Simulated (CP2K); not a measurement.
# PM6 run of CH3ClFSbSi (SMILES F[SiH]1[CH2][Sb]1[Cl])

What is the vertical ionisation energy of CH3ClFSbSi at PM6? 

The results are computed with CP2K 2026.2.

3 further runs of the same task are left out: 1 that didn't finish, 2 set aside as unsound or not needed.

### 1 The molecule

CH3ClFSbSi: 8 atoms, total charge 0, spin state singlet. SMILES: `F[SiH]1[CH2][Sb]1[Cl]`. Geometry: a GFN2-xTB relaxation, a rough one for these elements and not checked as a minimum.

Bond lengths: F1–Si2 1.624 Å, Si2–C3 1.864 Å, Si2–Sb4 2.561 Å, C3–Sb4 2.248 Å, Sb4–Cl5 2.378 Å, Si2–H6 1.445 Å, C3–H7 1.078 Å, C3–H8 1.080 Å. Some angles: F1–Si2–C3 108.9°, F1–Si2–Sb4 109.9°, C3–Si2–Sb4 58.6°, Si2–C3–Sb4 76.4°, Si2–Sb4–C3 45.0°, Si2–Sb4–Cl5 94.4°, C3–Sb4–Cl5 93.1°, F1–Si2–H6 105.2°, C3–Si2–H6 124.6°, Sb4–Si2–H6 140.6°.

### 2 Energy and gradient at PM6

The input, molecule.xyz:

```xyz
8

F     -1.395900    -0.273060     1.932780
Si    -0.397740     0.473930     0.891830
C      0.476430    -0.812680    -0.135710
Sb    -1.115590    -0.026940    -1.515070
Cl     0.336090     1.591510    -2.477920
H      0.268090     1.493020     1.669720
H      1.471570    -0.590950    -0.487040
H      0.357050    -1.854840     0.121400
```

The input, run.py:

```python
import numpy as np
from ase.io import read
from ase.calculators.cp2k import CP2K

atoms = read("molecule.xyz")
atoms.set_cell([14.9, 15.4, 16.4])
atoms.center()
template = """
&FORCE_EVAL
 METHOD QS
 &DFT
  &QS
   METHOD PM6
   EPS_DEFAULT 1.0E-10
   &SE
    &COULOMB
     CUTOFF [angstrom] 50
     RC_RANGE [angstrom] 0
    &END COULOMB
    &EXCHANGE
     CUTOFF [angstrom] 50
     RC_RANGE [angstrom] 0
    &END EXCHANGE
   &END SE
  &END QS
  &POISSON
   PERIODIC NONE
   POISSON_SOLVER ANALYTIC
  &END POISSON
  ! self-consistent field
  &SCF
   SCF_GUESS ATOMIC
   EPS_SCF 1.0E-06
   MAX_SCF 100
   ADDED_MOS 4
   &DIAGONALIZATION
    ALGORITHM STANDARD
   &END DIAGONALIZATION
   &MIXING
    METHOD DIRECT_P_MIXING
    ALPHA 0.4
   &END MIXING
  &END SCF
  ! extra output
  &PRINT
   &MOMENTS
    PERIODIC F
    REFERENCE COM
    MAX_MOMENT 1
   &END MOMENTS
   &MO ON
    ENERGIES T
    OCCUPATION_NUMBERS T
    NDIGITS 6
    &EACH
     QS_SCF 0
    &END EACH
    ADD_LAST NUMERIC
   &END MO
   &HIRSHFELD OFF
   &END HIRSHFELD
  &END PRINT
 &END DFT
 ! structure
 &SUBSYS
 &END SUBSYS
&END FORCE_EVAL
"""
calculator = CP2K(command="cp2k.psmp -s", label="mol", inp=template, basis_set=None, basis_set_file=None, potential_file=None, pseudo_potential=None, xc=None, cutoff=None, max_scf=None, charge=None, uks=False,
            force_eval_method=None, print_level="LOW", poisson_solver=None, stress_tensor=False)
atoms.calc = calculator
print("E / eV:", round(atoms.get_potential_energy(), 6))
forces = atoms.get_forces()
print(np.array2string(forces, precision=5, suppress_small=True))
print("largest force / (eV/A): %.4f" % np.linalg.norm(forces, axis=1).max())
```

Started as:

```bash
OMP_NUM_THREADS=1 python run.py
```

What it wrote:

```text
E / eV: -1090.721505
[[ 0.16119  0.35711 -0.20526]
 [-0.53347 -1.58834 -1.21931]
 [-1.33765  1.15089 -0.21434]
 [ 0.08067  0.43526  1.44186]
 [ 0.13923  0.218   -0.30346]
 [ 0.11263  0.2798  -0.00518]
 [ 0.86858 -0.2863   0.21432]
 [ 0.50882 -0.56642  0.29137]]
largest force / (eV/A): 2.0722
```

mol.out (excerpt; [...] marks lines left out):

```text
CP2K| version string:                                       CP2K version 2026.2
[...]
 GLOBAL| Method name                                                        CP2K
[...]
 GLOBAL| Run type                                                   ENERGY_FORCE
[...]
 *** WARNING in qs_kind_types.F:2264 :: Information provided in the input ***
 *** file regarding BASIS for KIND <F> will be ignored!                   ***
 *** WARNING in qs_kind_types.F:2264 :: Information provided in the input ***
 *** file regarding BASIS for KIND <Si> will be ignored!                  ***
 *** WARNING in qs_kind_types.F:2264 :: Information provided in the input ***
 *** file regarding BASIS for KIND <C> will be ignored!                   ***
 *** WARNING in qs_kind_types.F:2264 :: Information provided in the input ***
 *** file regarding BASIS for KIND <Sb> will be ignored!                  ***
 *** WARNING in qs_kind_types.F:2264 :: Information provided in the input ***
[... 2 lines left out ...]
 *** WARNING in qs_kind_types.F:2264 :: Information provided in the input ***
[... 55 lines left out ...]
  Step     Update method      Time    Convergence         Total energy    Change
[...]
  *** SCF run converged in    21 steps ***
[...]
 SE_DIPOLE| Moment [Debye]          0.88129600       0.32667033      -0.30933250
 SE_DIPOLE| Derivative [a.u.]       0.00000000       0.00000000       0.00000000
 ENERGY| Total FORCE_EVAL ( QS ) energy [hartree]            -40.083279498841577
[...]
```

Run time: 1.5 s. Hardware: 1 thread of Arm Neoverse N1, shared host; peak memory 0.14 GiB.

### 3 The doublet cation

molecule.xyz is that of step 2.

The input, calc.py:

```python
import numpy as np
from ase.io import read
from ase.calculators.cp2k import CP2K

atoms = read("molecule.xyz")
atoms.set_cell([14.9, 15.4, 16.4])
atoms.center()
inp = """
&FORCE_EVAL
 METHOD QUICKSTEP
 &DFT
  CHARGE 1
  MULTIPLICITY 2
  UKS T
  &QS
   METHOD PM6
   EPS_DEFAULT 1.0E-10
   &SE
    &COULOMB
     CUTOFF [angstrom] 50
     RC_RANGE [angstrom] 0
    &END COULOMB
    &EXCHANGE
     CUTOFF [angstrom] 50
     RC_RANGE [angstrom] 0
    &END EXCHANGE
   &END SE
  &END QS
  # no periodic images
  &POISSON
   PERIODIC NONE
   POISSON_SOLVER ANALYTIC
  &END POISSON
  &SCF
   SCF_GUESS ATOMIC
   EPS_SCF 1.0E-06
   MAX_SCF 40
   &OT ON
    MINIMIZER DIIS
    PRECONDITIONER FULL_ALL
   &END OT
   &OUTER_SCF
    EPS_SCF 1.0E-06
    MAX_SCF 10
   &END OUTER_SCF
  &END SCF
  &PRINT
   &MOMENTS
    PERIODIC F
    REFERENCE COM
    MAX_MOMENT 1
   &END MOMENTS
   &MO_CUBES
    NLUMO 3
    NHOMO -1
    WRITE_CUBE F
   &END MO_CUBES
   &HIRSHFELD OFF
   &END HIRSHFELD
  &END PRINT
 &END DFT
 # structure
 &SUBSYS
 &END SUBSYS
&END FORCE_EVAL
"""
calc = CP2K(command="cp2k.psmp -s", label="run", inp=inp, basis_set=None, basis_set_file=None, potential_file=None, pseudo_potential=None, xc=None, cutoff=None, max_scf=None, charge=None, uks=False,
            force_eval_method=None, print_level="LOW", poisson_solver=None, stress_tensor=False)
atoms.calc = calc
print("E / eV:", round(atoms.get_potential_energy(), 6))
forces = atoms.get_forces()
print(np.array2string(forces, precision=5, suppress_small=True))
print("largest force / (eV/A): %.4f" % np.linalg.norm(forces, axis=1).max())
```

Started as:

```bash
OMP_NUM_THREADS=1 python calc.py
```

What it wrote:

```text
E / eV: -1082.348932
[[ 0.514    0.76763 -0.97964]
 [ 0.12285 -2.07974  1.76926]
 [-2.48889  2.09925 -1.19253]
 [ 0.65817  0.41005 -0.1329 ]
 [-0.39494 -0.4556   0.03049]
 [-0.09453  0.36548 -0.30247]
 [ 1.14679 -0.33     0.27771]
 [ 0.53656 -0.77707  0.53008]]
largest force / (eV/A): 3.4675
```

run.out (excerpt; [...] marks lines left out):

```text
CP2K| version string:                                       CP2K version 2026.2
[...]
 GLOBAL| Method name                                                        CP2K
[...]
 GLOBAL| Run type                                                   ENERGY_FORCE
[...]
 *** WARNING in qs_kind_types.F:2264 :: Information provided in the input ***
 *** file regarding BASIS for KIND <F> will be ignored!                   ***
 *** WARNING in qs_kind_types.F:2264 :: Information provided in the input ***
 *** file regarding BASIS for KIND <Si> will be ignored!                  ***
[...]
 *** WARNING in qs_kind_types.F:2264 :: Information provided in the input ***
 *** file regarding BASIS for KIND <Sb> will be ignored!                  ***
 *** WARNING in qs_kind_types.F:2264 :: Information provided in the input ***
[... 2 lines left out ...]
 *** WARNING in qs_kind_types.F:2264 :: Information provided in the input ***
[... 76 lines left out ...]
  Step     Update method      Time    Convergence         Total energy    Change
[...]
  *** SCF run converged in    12 steps ***
[...]
 SE_DIPOLE| Moment [Debye]          0.06212243       0.01454313      -1.94664004
 SE_DIPOLE| Derivative [a.u.]       0.00000000       0.00000000       0.00000000
 *** WARNING in qs_scf_post_se.F:140 :: Printing of MO cube files not ***
 *** implemented for Semi-Empirical method.                           ***
 ENERGY| Total FORCE_EVAL ( QS ) energy [hartree]            -39.775593102134700
[...]
```

Run time: 2.6 s. Hardware: 1 thread of Arm Neoverse N1, shared host; peak memory 0.14 GiB.

### 4 What came out

Level: PM6.

| quantity | value |
| --- | --- |
| singlet CH3ClFSbSi: total energy | -40.08328 Eh |
| singlet CH3ClFSbSi: dipole moment | 0.99 D |
| singlet CH3ClFSbSi: HOMO energy | -8.88 eV |
| singlet CH3ClFSbSi: LUMO energy | -0.83 eV |
| singlet CH3ClFSbSi: HOMO–LUMO gap | 8.05 eV |
| singlet CH3ClFSbSi: heat of formation | -116.7 kcal/mol |
| doublet cation: total energy | -39.77559 Eh |
| doublet cation: heat of formation | 76.4 kcal/mol |
| vertical ionisation energy (to the doublet cation) | 8.373 eV |

What this shows: The vertical ionisation energy comes to 8.37 eV (193 kcal/mol).
